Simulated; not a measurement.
**BBrF: rigid scan of one bond length in Python**

How does the energy of BBrF change as one bond is stretched? Aim: a rigid scan of one bond length, for BBrF, run from a script. SMILES: F[B]Br.

Program: the Python package of the program. Level of theory: CAM-B3LYP/def2-SVP. These are calculated values, not measurements.

### Step 1. Starting point

Bond lengths: F1–B2 1.378 Å, B2–Br3 2.006 Å. Angles: F1–B2–Br3 119.6°.

No structure file is read: the coordinates are typed or built in the script.

### Step 2. Script

Input file scan.py:

```python
"""Potential curve of BBrF along one bond."""

import dft as az
import numpy as np

geometry_ang = [
    ("F", [-0.3742, 1.3033, -0.0717]),
    ("B", [0.4462, 0.2518, 0.2744]),
    ("Br", [-0.083, -1.6199, -0.2159]),
]
system = az.Crystal.molecule()
for symbol, xyz in geometry_ang:
    system = system.atom(symbol, xyz)

symbols = [site.symbol for site in system.cartesian_sites]
start = np.array([site.position_ang for site in system.cartesian_sites])
axis = (start[0] - start[1]) / np.linalg.norm(start[0] - start[1])
moving = [0]
lengths, energies = [1.213, 1.268, 1.323, 1.378, 1.433, 1.488, 1.543, 1.626], []
for length in lengths:
    xyz = start.copy()
    xyz[moving] += (length - np.linalg.norm(start[0] - start[1])) * axis
    point = az.Crystal.molecule()
    for symbol, place in zip(symbols, xyz):
        point = point.atom(symbol, place.tolist())
    model = point.calculation()
    model = model.basis(gaussian="def2-SVP")
    model = model.functional("cam_b3lyp")
    model = model.spin("collinear", total=1)
    data = model.run(threads=1, backend="cpu").report
    energies.append(data["free_energy_ev"])
    print(f"r = {length:6.3f} A  E = {energies[-1]:.5f} eV  <S^2> = {abs(data['mean_field']['state']['spin_squared']):.3f}")

# quartic fit about the minimum
fit = np.polynomial.Polynomial.fit(lengths, np.array(energies) - min(energies), 4).convert()
roots = [r.real for r in fit.deriv().roots() if abs(r.imag) < 1e-9 and fit.deriv(2)(r.real) > 0]
r_e = min(roots, key=lambda r: abs(r - lengths[int(np.argmin(energies))]))
print(f"minimum of the fit at {r_e:.4f} A, force constant {fit.deriv(2)(r_e):.2f} eV/A^2")
```

### Step 3. The calls as engine input

The engine receives this input (first run):

```yaml
crystal:
  periodic: [false, false, false]
  atoms:
    - { symbol: F, position_ang: [-0.27604057234858237, 1.1774898608295152, -0.030289739261146226] }
    - { symbol: B, position_ang: [0.4462, 0.2518, 0.2744] }
    - { symbol: Br, position_ang: [-0.083, -1.6199, -0.2159] }
basis:
  gaussian:
    orbitals: def2-SVP
hamiltonian:
  xc: cam_b3lyp
magnetization:
  spin_polarized: true
  initial_magnetization: 1.0
```

### Step 4. The run

Command:

```console
$ python scan.py
```

The program printed:

```text
r =  1.213 A  E = -73430.66131 eV  <S^2> = 0.753
r =  1.268 A  E = -73430.81869 eV  <S^2> = 0.753
r =  1.323 A  E = -73430.80381 eV  <S^2> = 0.753
r =  1.378 A  E = -73430.66792 eV  <S^2> = 0.753
r =  1.433 A  E = -73430.44818 eV  <S^2> = 0.753
r =  1.488 A  E = -73430.17174 eV  <S^2> = 0.753
r =  1.543 A  E = -73429.85860 eV  <S^2> = 0.753
r =  1.626 A  E = -73429.34813 eV  <S^2> = 0.754
minimum of the fit at 1.2899 A, force constant 49.26 eV/A^2
```

Run time: 18 s. Hardware: 1 thread of Arm Neoverse V1, shared host; peak memory 0.22 GiB.

### Step 5. What changed from run to run

The engine's inputs for some of the other runs:

Run 4, against run 1:

```diff
@@ -4 +4 @@
-    - { symbol: F, position_ang: [-0.27604057234858237, 1.1774898608295152, -0.030289739261146226] }
+    - { symbol: F, position_ang: [-0.3742843435254298, 1.3034081024097872, -0.0717355817822419] }
```

Run 6, against run 1:

```diff
@@ -4 +4 @@
-    - { symbol: F, position_ang: [-0.27604057234858237, 1.1774898608295152, -0.030289739261146226] }
+    - { symbol: F, position_ang: [-0.43978019097666154, 1.3873535967966353, -0.09936614346297241] }
```

Run 7, against run 1:

```diff
@@ -4 +4 @@
-    - { symbol: F, position_ang: [-0.27604057234858237, 1.1774898608295152, -0.030289739261146226] }
+    - { symbol: F, position_ang: [-0.47252811470227735, 1.4293263439900592, -0.11318142430333764] }
```

### Step 6. The engine's runs

The 8 runs, in the order started:

```csv
run,distance (Å),energy from run 2 (eV),<S²>,SCF cycles,CPU time (s)
1,1.21,0.1574,0.75,18,2.3
2,1.27,0.0000,0.75,18,2.2
3,1.32,0.0149,0.75,18,2.2
4,1.38,0.1508,0.75,18,2.2
5,1.43,0.3705,0.75,19,2.2
6,1.49,0.6470,0.75,19,2.2
7,1.54,0.9601,0.75,19,2.2
8,1.63,1.4706,0.75,19,2.2
```

### Step 7. What came out

```
                        quantity     value
bond length at the fit's minimum  1.2899 Å
                   runs compared         8
                 range of energy  1.471 eV
      lowest point, distance (Å)      1.27
```

What this shows: The curve has its lowest point inside the range, at 1.27. The ends stand 0.157 and 1.47 eV above it. The distance scanned is the script's pair 1, 0. Notes:
- The rest of the molecule is held rigid at a force-field or estimated start geometry, and the basis set is modest; single-reference methods fail as a bond breaks.
- The species is open-shell (spin multiplicity 2).
